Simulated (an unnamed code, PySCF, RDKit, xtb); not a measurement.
# BNH3SF: a search for the lowest isomer, part 2 of 2

Task: start from the formula BNH3SF, draw up candidate structures, narrow them down in stages, and characterise the one that lies lowest at 400 K.

xtb, the unnamed code and PySCF; isolated molecules. Earlier steps stand in the parts before.

## (11) Putting it together

Energies in kcal/mol from c779a; G adds the thermal terms to the CCSD(T)/def2-TZVP energy. The columns left of the relaxed level are at the tight-binding geometries.

```
label           SMILES     spin  GFN2-xTB  HF/STO-3G  r2SCAN-D4/def2-SVP  PBE0-D3(BJ)/def2-SVP  HF/def2-TZVP  MP2/def2-TZVP  CCSD(T)/def2-TZVP     G  share at equilibrium     T1
c779a           NB(F)S  singlet       0.0        0.0                 0.0                   0.0           0.0            0.0                0.0   0.0               100.0 %  0.012
 c244  [NH3+][B-](F)=S  singlet      29.2       56.4                24.7                  24.3          28.7           22.8               23.7  25.8               < 0.1 %  0.014
c871a             FBNS  singlet      18.8       29.5                42.6                  41.5          37.6           39.4               38.0  36.7               < 0.1 %  0.013
```

Lowest found: c779a, `NB(F)S`, a singlet of point group Cs. Bond lengths: B1–F2 1.337 Å, B1–N3 1.398 Å, B1–S4 1.827 Å, S4–H5 1.349 Å, N3–H6 1.009 Å, N3–H7 1.012 Å. Angles: F2–B1–N3 119.0°, F2–B1–S4 115.8°, N3–B1–S4 125.2°, B1–N3–H6 124.8°, B1–N3–H7 120.7°, B1–S4–H5 96.4°, H6–N3–H7 114.5°.

```xyz
7

B    -0.9935    2.2760    0.5584
F    -1.2402    1.9087    1.8202
N     0.3277    2.5136    0.1685
S    -2.4558    2.4251   -0.5271
H    -1.7832    2.7937   -1.6367
H     0.6128    2.7929   -0.7578
H     1.0875    2.4108    0.8288
```

## (12) Density, orbitals and dipole (PBE0/def2-TZVPD)

input.yaml

```yaml
crystal:
  periodic: [false, false, false]
  atoms:
    - symbol: B
      position_ang: [-0.993525, 2.275990, 0.558374]
    - symbol: F
      position_ang: [-1.240237, 1.908663, 1.820189]
    - symbol: "N"
      position_ang: [0.327738, 2.513553, 0.168466]
    - symbol: S
      position_ang: [-2.455836, 2.425120, -0.527148]
    - symbol: H
      position_ang: [-1.783162, 2.793695, -1.636701]
    - symbol: H
      position_ang: [0.612783, 2.792872, -0.757760]
    - symbol: H
      position_ang: [1.087474, 2.410795, 0.828809]
basis:
  gaussian: {orbitals: def2-TZVPD}
output: {forces: true, orbitals: {seedname: orbitals}}
hamiltonian: {xc: pbe0}
```

Command:

```bash
$ dft run input.yaml --threads 1 --pin off --max-ram 2610MiB --events-out events.jsonl --progress --plain --runs-dir runs
```

Log, shortened:

```text
Warning: RAYON_NUM_THREADS=1 ignored (pool sized by the plan → 1); use --threads N
Functional definition: PBE0
  name "PBE0"
[...]
1009 factors; their error is unknown
[...]
mean field -15764.59254806 eV, -579.3380905164 hartree, gradient 5.4e-5 eV, S^2 0.000000; 0 other end points of the search recorded, 0 dependent functions left out
[...]
reference -15764.59259319 eV, -579.3380921750 hartree; 20, 20 occupied and 167, 167 virtual orbitals, 1009 factors
Total energy: -15764.59259319 eV, -579.3380921750 hartree
Atom 0 at    -0.993525     2.275990     0.558374 Å, force     0.069116     0.043308    -0.135818 eV/Å
Atom 1 at    -1.240237     1.908663     1.820189 Å, force    -0.000451     0.001900    -0.004492 eV/Å
Atom 2 at     0.327738     2.513553     0.168466 Å, force     0.180290     0.011731     0.024015 eV/Å
Atom 3 at    -2.455836     2.425120    -0.527148 Å, force     0.113224     0.040370    -0.108601 eV/Å
Atom 4 at    -1.783162     2.793695    -1.636701 Å, force    -0.094795    -0.052277     0.158006 eV/Å
Atom 5 at     0.612783     2.792872    -0.757760 Å, force    -0.091518    -0.076319     0.250427 eV/Å
Atom 6 at     1.087474     2.410795     0.828809 Å, force    -0.175867     0.031287    -0.183537 eV/Å
Dipole moment:     0.540405     0.141679    -0.322916 e Å
```

Wall time 9 s (1 thread of Arm Neoverse V1, shared host).

## (13) Frequencies after a tight-binding relaxation (GFN2-xTB)

start.xyz

```xyz
7
c779a
B     -0.993525     2.275990     0.558374
F     -1.240237     1.908663     1.820189
N      0.327738     2.513553     0.168466
S     -2.455836     2.425120    -0.527148
H     -1.783162     2.793695    -1.636701
H      0.612783     2.792872    -0.757760
H      1.087474     2.410795     0.828809
```

Command:

```bash
$ xtb start.xyz --gfn 2 --ohess tight
```

Log, shortened:

```text
* xtb version 6.7.1
[...]
          :  # basis functions                  25          :
[...]
          :  # electrons                        24          :
[...]
          :  Hamiltonian                  GFN2-xTB          :
[...]
          :  net charge                          0          :
          :  unpaired electrons                  0          :
[...]
   *** convergence criteria satisfied after 13 iterations ***
[...]
   *** GEOMETRY OPTIMIZATION CONVERGED AFTER 6 ITERATIONS ***
[...]
   *** convergence criteria satisfied after 3 iterations ***
[...]
         ::                     SUMMARY                     ::
         :::::::::::::::::::::::::::::::::::::::::::::::::::::
         :: total energy             -13.757085604630 Eh    ::
         :: gradient norm              0.000095616141 Eh/a0 ::
         :: HOMO-LUMO gap              5.378753836789 eV    ::
         ::.................................................::
         :: SCC energy               -13.851327332923 Eh    ::
         :: -> isotropic ES            0.059671864005 Eh    ::
         :: -> anisotropic ES         -0.000449817363 Eh    ::
         :: -> anisotropic XC          0.000524781341 Eh    ::
         :: -> dispersion             -0.002957357082 Eh    ::
         :: repulsion energy           0.094241728293 Eh    ::
         :: add. restraining           0.000000000000 Eh    ::
         :: total charge               0.000000000000 e     ::
         :::::::::::::::::::::::::::::::::::::::::::::::::::::
[...]
        12        2.0000           -0.3881684             -10.5626 (HOMO)
        13                         -0.1905028              -5.1838 (LUMO)
[...]
     #   Z          covCN         q      C6AA      α(0)
     1   5          2.461     0.449    17.551     7.457
     2   9          0.729    -0.295    12.270     4.137
     3   7          2.569    -0.356    29.194     8.024
     4  16          1.836    -0.320   154.971    20.953
     5   1          0.923     0.161     1.321     1.797
     6   1          0.861     0.176     1.236     1.741
     7   1          0.860     0.185     1.184     1.704
[...]
          | TOTAL ENERGY              -13.757085604630 Eh   |
          | TOTAL ENTHALPY            -13.709646411815 Eh   |
          | TOTAL FREE ENERGY         -13.743689093392 Eh   |
          | GRADIENT NORM               0.000095595105 Eh/α |
[...]
```

## (14) Electronic excitations (TD-B3LYP/def2-SVPD)

An in-house driver calls PySCF's response routines at TD-B3LYP/def2-SVPD; it has no typed input.

Log:

```text
coarse grid: 6720 points
cycle   1  E = -579.2466412269  dE =  3.429e-01  |g| = 5.448e-01  |ddm| = 3.305e+00
cycle   2  E = -579.1896979124  dE =  5.694e-02  |g| = 8.063e-01  |ddm| = 1.316e+00
cycle   3  E = -579.3057668561  dE = -1.161e-01  |g| = 6.577e-02  |ddm| = 7.544e-01
cycle   4  E = -579.3066650902  dE = -8.982e-04  |g| = 2.173e-02  |ddm| = 1.065e-01
cycle   5  E = -579.3067532079  dE = -8.812e-05  |g| = 7.885e-03  |ddm| = 2.514e-02
cycle   6  E = -579.3067665843  dE = -1.338e-05  |g| = 1.876e-03  |ddm| = 8.635e-03
cycle   7  E = -579.3067674413  dE = -8.570e-07  |g| = 3.553e-04  |ddm| = 2.999e-03
final grid: 61672 points
cycle   8  E = -579.3608423154  dE = -2.272e-05  |g| = 4.309e-03  |ddm| = 5.704e-02
cycle   9  E = -579.3608373310  dE =  4.984e-06  |g| = 6.483e-03  |ddm| = 8.581e-03
cycle  10  E = -579.3608461923  dE = -8.861e-06  |g| = 2.718e-04  |ddm| = 5.011e-03
cycle  11  E = -579.3608462036  dE = -1.130e-08  |g| = 1.959e-04  |ddm| = 5.374e-04
cycle  12  E = -579.3608462109  dE = -7.225e-09  |g| = 3.232e-05  |ddm| = 1.892e-04
cycle  13  E = -579.3608462111  dE = -2.218e-10  |g| = 1.013e-05  |ddm| = 5.931e-05
converged SCF energy = -579.3608462111

Static polarisability (au): isotropic 45.152, principal 36.901 43.873 54.681

Singlet excitations
state   eV       nm        f      main configurations
  1   5.7548    215.4   0.00859   H->L 0.95
  2   6.6162    187.4   0.00000   H->L+1 0.87
  3   7.1712    172.9   0.19346   H->L+2 0.92
  4   7.2064    172.0   0.07063   H->L+3 0.79, H-1->L 0.19
  5   7.3817    168.0   0.00874   H-1->L 0.75, H->L+3 0.15
  6   7.6098    162.9   0.00249   H->L+4 0.95
  7   7.8956    157.0   0.03058   H-2->L 0.97
  8   8.1174    152.7   0.03500   H-1->L+1 0.55, H->L+6 0.37

Triplet excitations (Tamm-Dancoff, eV): 5.4557 6.2541 6.3365
```

The roots found:

```
excited state  energy (eV)  strength
            1        5.755    0.0086
            2        6.616    0.0000
            3        7.171    0.1935
            4        7.206    0.0706
            5        7.382    0.0087
            6        7.610    0.0025
            7        7.896    0.0306
            8        8.117    0.0350
```

## (15) NMR shieldings (GIAO PBE0/pcSseg-1)

An in-house driver calls PySCF's response routines at GIAO PBE0/pcSseg-1; it has no typed input.

Log:

```text
coarse grid: 6720 points
cycle   1  E = -579.1323075270  dE =  3.729e-01  |g| = 5.336e-01  |ddm| = 2.248e+00
cycle   2  E = -579.1059783905  dE =  2.633e-02  |g| = 7.119e-01  |ddm| = 7.980e-01
cycle   3  E = -579.1865578645  dE = -8.058e-02  |g| = 5.871e-02  |ddm| = 4.353e-01
cycle   4  E = -579.1872230251  dE = -6.652e-04  |g| = 2.257e-02  |ddm| = 6.587e-02
cycle   5  E = -579.1873045856  dE = -8.156e-05  |g| = 6.446e-03  |ddm| = 1.682e-02
cycle   6  E = -579.1873129900  dE = -8.404e-06  |g| = 2.159e-03  |ddm| = 6.082e-03
final grid: 61672 points
cycle   7  E = -579.2123427707  dE = -2.106e-05  |g| = 9.417e-03  |ddm| = 1.922e-02
cycle   8  E = -579.2123268387  dE =  1.593e-05  |g| = 1.272e-02  |ddm| = 1.536e-02
cycle   9  E = -579.2123614144  dE = -3.458e-05  |g| = 8.150e-04  |ddm| = 8.590e-03
cycle  10  E = -579.2123615312  dE = -1.168e-07  |g| = 1.984e-04  |ddm| = 6.858e-04
cycle  11  E = -579.2123615374  dE = -6.148e-09  |g| = 7.195e-05  |ddm| = 1.564e-04
cycle  12  E = -579.2123615381  dE = -7.167e-10  |g| = 1.478e-05  |ddm| = 5.119e-05
converged SCF energy = -579.2123615381

GIAO shielding tensors (ppm)
atom      isotropic    diamagn.    paramagn.     s11        s22        s33       span
  0 B       68.836     192.905    -124.069     39.624     80.222     86.663     47.038
  1 F      281.926     469.077    -187.151    154.009    269.787    421.982    267.973
  2 N      189.932     319.449    -129.517    128.337    192.117    249.343    121.006
  3 S      668.101    1056.581    -388.481    570.968    626.354    806.980    236.013
  4 H       30.382      30.315       0.067     23.382     28.299     39.463     16.080
  5 H       28.821      31.719      -2.898     23.104     27.258     36.102     12.997
  6 H       28.436      31.164      -2.728     22.829     24.337     38.141     15.311
```

Isotropic shieldings, averaged over atoms that the bond graph makes equivalent (absolute, not shifts):

```
 atoms  shielding (ppm)
    B1             68.8
    F2            281.9
    N3            189.9
    S4            668.1
    H5            30.38
H6, H7            28.63
```

## (16) The cation at the same geometry (PBE0/def2-TZVPD)

input.yaml

```yaml
crystal:
  periodic: [false, false, false]
  atoms:
    - {symbol: B, position_ang: [-0.993525, 2.275990, 0.558374]}
    - {symbol: F, position_ang: [-1.240237, 1.908663, 1.820189]}
    - {symbol: "N", position_ang: [0.327738, 2.513553, 0.168466]}
    - {symbol: S, position_ang: [-2.455836, 2.425120, -0.527148]}
    - {symbol: H, position_ang: [-1.783162, 2.793695, -1.636701]}
    - {symbol: H, position_ang: [0.612783, 2.792872, -0.757760]}
    - {symbol: H, position_ang: [1.087474, 2.410795, 0.828809]}
basis:
  gaussian:
    orbitals: def2-TZVPD
total_charge: 1
magnetization:
  spin_polarized: true
  initial_magnetization: 1
hamiltonian:
  xc: {name: PBE0}
```

Command:

```bash
$ dft run input.yaml --threads 1 --pin off --max-ram 2610MiB --events-out events.jsonl --progress --plain --runs-dir runs
```

Log:

```text
Warning: RAYON_NUM_THREADS=1 ignored (pool sized by the plan → 1); use --threads N
[... 2 set-up lines as earlier in the session ...]
  parameter a = 0.25
  parameter kappa = 0.804
  parameter beta = 0.06672455060314922
  exchange = (1 - a)*pbe_x(kappa = kappa, mu = beta*pi^2/3) + a*exact_x
  correlation = pbe_c(beta = beta)
1009 factors; their error is unknown
mean field evaluation 1: about -15739.6677 eV, gradient 6.5e1 eV
mean field evaluation 2: about -15674.9841 eV, gradient 1.2e2 eV
mean field evaluation 4: about -15754.5704 eV, gradient 7.0e0 eV
mean field evaluation 8: about -15754.8001 eV, gradient 4.7e-1 eV
mean field evaluation 16: about -15754.8422 eV, gradient 5.8e-4 eV
mean field -15754.84220966 eV, -578.9797721895 hartree, gradient 1.0e-5 eV, S^2 0.768586; 0 other end points of the search recorded, 0 dependent functions left out
reference -15754.84224489 eV, -578.9797734840 hartree; 20, 19 occupied and 167, 168 virtual orbitals, 1009 factors
Total energy: -15754.84224489 eV, -578.9797734840 hartree
```

Run time: 14 s. Hardware: 1 thread of Arm Neoverse V1, shared host.

Difference from the parent: 9.75 eV.

## (17) The anion at the same geometry (PBE0/def2-TZVPD)

Edit input.yaml of step 16 so:

```diff
@@ -1 +1,4 @@
+basis:
+  gaussian:
+    orbitals: def2-TZVPD
 crystal:
@@ -10,6 +13,3 @@
     - {symbol: H, position_ang: [1.087474, 2.410795, 0.828809]}
-basis:
-  gaussian:
-    orbitals: def2-TZVPD
-total_charge: 1
+total_charge: -1
 magnetization:
@@ -18,2 +18,4 @@
 hamiltonian:
-  xc: {name: PBE0}
+  xc: pbe0
+scf:
+  lower_state_search: off
```

Command:

```bash
$ dft run input.yaml --threads 1 --pin off --max-ram 2610MiB --events-out events.jsonl --progress --plain --runs-dir runs
```

Log, shortened:

```text
Warning: RAYON_NUM_THREADS=1 ignored (pool sized by the plan → 1); use --threads N
[... 2 set-up lines as earlier in the session ...]
[...]
1009 factors; their error is unknown
[...]
a density is far from that of the atoms, so the factors are made again for it
1294 factors; integrals over basis functions are off by at most 1.2e-3 eV
[...]
mean field -15764.06249925 eV, -579.3186115820 hartree, gradient 2.2e-6 eV, S^2 0.750152; 0 other end points of the search recorded, 0 dependent functions left out
reference -15764.06252791 eV, -579.3186126353 hartree; 21, 20 occupied and 166, 167 virtual orbitals, 1294 factors
Total energy: -15764.06252791 eV, -579.3186126353 hartree
Checks for a lower state left out: stability, starts, cluster_reference, orbital_swaps, neighbouring_geometries, increment
```

Run time: 18 s. Hardware: 1 thread of Arm Neoverse V1, shared host.

Parent less the species with the added electron: -0.53 eV. The extra electron isn't bound at this geometry, so the number measures the basis, not the molecule.

## (18) The triplet at the same geometry (PBE0/def2-TZVPD)

input.yaml

```yaml
crystal:
  periodic: [false, false, false]
  atoms:
    - symbol: B
      position_ang: [-0.993525, 2.275990, 0.558374]
    - symbol: F
      position_ang: [-1.240237, 1.908663, 1.820189]
    - symbol: "N"
      position_ang: [0.327738, 2.513553, 0.168466]
    - symbol: S
      position_ang: [-2.455836, 2.425120, -0.527148]
    - symbol: H
      position_ang: [-1.783162, 2.793695, -1.636701]
    - symbol: H
      position_ang: [0.612783, 2.792872, -0.757760]
    - symbol: H
      position_ang: [1.087474, 2.410795, 0.828809]
basis:
  gaussian:
    orbitals: def2-TZVPD
hamiltonian:
  xc: pbe0
magnetization:
  spin_polarized: true
  initial_magnetization: 2
```

Command:

```bash
$ dft run input.yaml --threads 1 --pin off --max-ram 2610MiB --events-out events.jsonl --progress --plain --runs-dir runs
```

Log, shortened:

```text
Warning: RAYON_NUM_THREADS=1 ignored (pool sized by the plan → 1); use --threads N
[... 7 set-up lines as earlier in the session ...]
1009 factors; their error is unknown
mean field evaluation 1: about -15748.7972 eV, gradient 4.8e1 eV
mean field evaluation 2: about -15711.6836 eV, gradient 9.1e1 eV
mean field evaluation 4: about -15756.0453 eV, gradient 2.1e1 eV
mean field evaluation 8: about -15759.0625 eV, gradient 3.8e-1 eV
mean field evaluation 16: about -15759.1096 eV, gradient 6.7e-3 eV
mean field evaluation 32: about -15758.4082 eV, gradient 5.3e0 eV
mean field -15759.10957879 eV, -579.1365951123 hartree, gradient 2.2e-5 eV, S^2 2.010537; 4 other end points of the search recorded, 0 dependent functions left out
reference -15759.10962430 eV, -579.1365967849 hartree; 21, 19 occupied and 166, 168 virtual orbitals, 1009 factors
Total energy: -15759.10962430 eV, -579.1365967849 hartree
```

Run time: 22 s. Hardware: 1 thread of Arm Neoverse V1, shared host.

It lies 5.48 eV above the singlet.

## (19) Stability of the closed-shell solution (PBE0/def2-SVP)

job.py

```python
from pyscf import gto, dft

mol = gto.M(
    atom='''
B       -0.993525       2.275990       0.558374
F       -1.240237       1.908663       1.820189
N        0.327738       2.513553       0.168466
S       -2.455836       2.425120      -0.527148
H       -1.783162       2.793695      -1.636701
H        0.612783       2.792872      -0.757760
H        1.087474       2.410795       0.828809
''',
    max_memory=1860,
    verbose=3,
    basis='def2-svp',
)

mf = dft.RKS(mol, xc='pbe0')
mf = mf.density_fit(auxbasis='def2-universal-jkfit')
mf.max_cycle = 100
mf.grids.level = 3
mf.kernel()
if not mf.converged:
    mf = mf.newton().run(mf.mo_coeff, mf.mo_occ)

e_final = mf.e_tot
print('E = %.10f Eh' % e_final)
mo_i, mo_e, stable_i, stable_e = mf.stability(internal=True, external=True, return_status=True)
print('stable: internal', stable_i, 'external', stable_e)
```

Command:

```bash
$ OMP_NUM_THREADS=1 python job.py
```

Log:

```text
converged SCF energy = -578.985239854237
E = -578.9852398542 Eh
<class 'pyscf.df.df_jk.DFRKS'> wavefunction is stable in the internal stability analysis
<class 'pyscf.df.df_jk.DFRKS'> wavefunction is stable in the real -> complex stability analysis
<class 'pyscf.df.df_jk.DFRKS'> wavefunction is stable in the RHF/RKS -> UHF/UKS stability analysis
stable: internal True external True
```

## (20) Results

This closing draws on all 2 parts.

| quantity | value |
| --- | --- |
| lowest structure found | NB(F)S, singlet, Cs |
| next finalist | [NH3+][B-](F)=S, singlet, 25.8 kcal/mol higher in G |
| share at equilibrium, among the finalists | 100.0 % |
| funnel | 46 starts, 27 minima at GFN2-xTB, 8 screening runs, 3 relaxed, 3 ranked |
| harmonic wavenumbers, lowest and highest (PBE0-D3(BJ)/def2-SVP) | 265 and 3766 cm⁻¹ |
| rotational constants, same geometry | 0.3178, 0.1482, 0.1011 cm⁻¹ |
| dipole moment (PBE0/def2-TZVPD) | 3.10 D |
| HOMO energy (PBE0/def2-TZVPD) | -7.48 eV |
| LUMO energy (PBE0/def2-TZVPD) | -0.37 eV |
| HOMO–LUMO gap (PBE0/def2-TZVPD) | 7.11 eV |
| lowest excitation (TD-B3LYP/def2-SVPD) | 5.75 eV (f = 0.009) |
| strongest of the states computed, same level | 7.17 eV (f = 0.193) |
| lowest triplet excitation, same level, Tamm-Dancoff | 5.46 eV |
| vertical ionisation energy | 9.75 eV |
| vertical electron affinity | -0.53 eV (unbound: the value depends on the basis) |
| vertical triplet less singlet | +5.48 eV |

In words: `NB(F)S` comes out lowest. The margin of 25.8 kcal/mol over the next finalist is beyond the usual error of the last level; it says nothing of structures that weren't ranked. GFN2-xTB, HF/STO-3G, r2SCAN-D4/def2-SVP, PBE0-D3(BJ)/def2-SVP, HF/def2-TZVP and MP2/def2-TZVP already put its bonding pattern lowest among the structures in one piece. The search is not exhaustive (a finite list of starts, one conformer a finalist), so a lower isomer can't be ruled out. Patterns outside the rules of the enumeration were met only by chance.
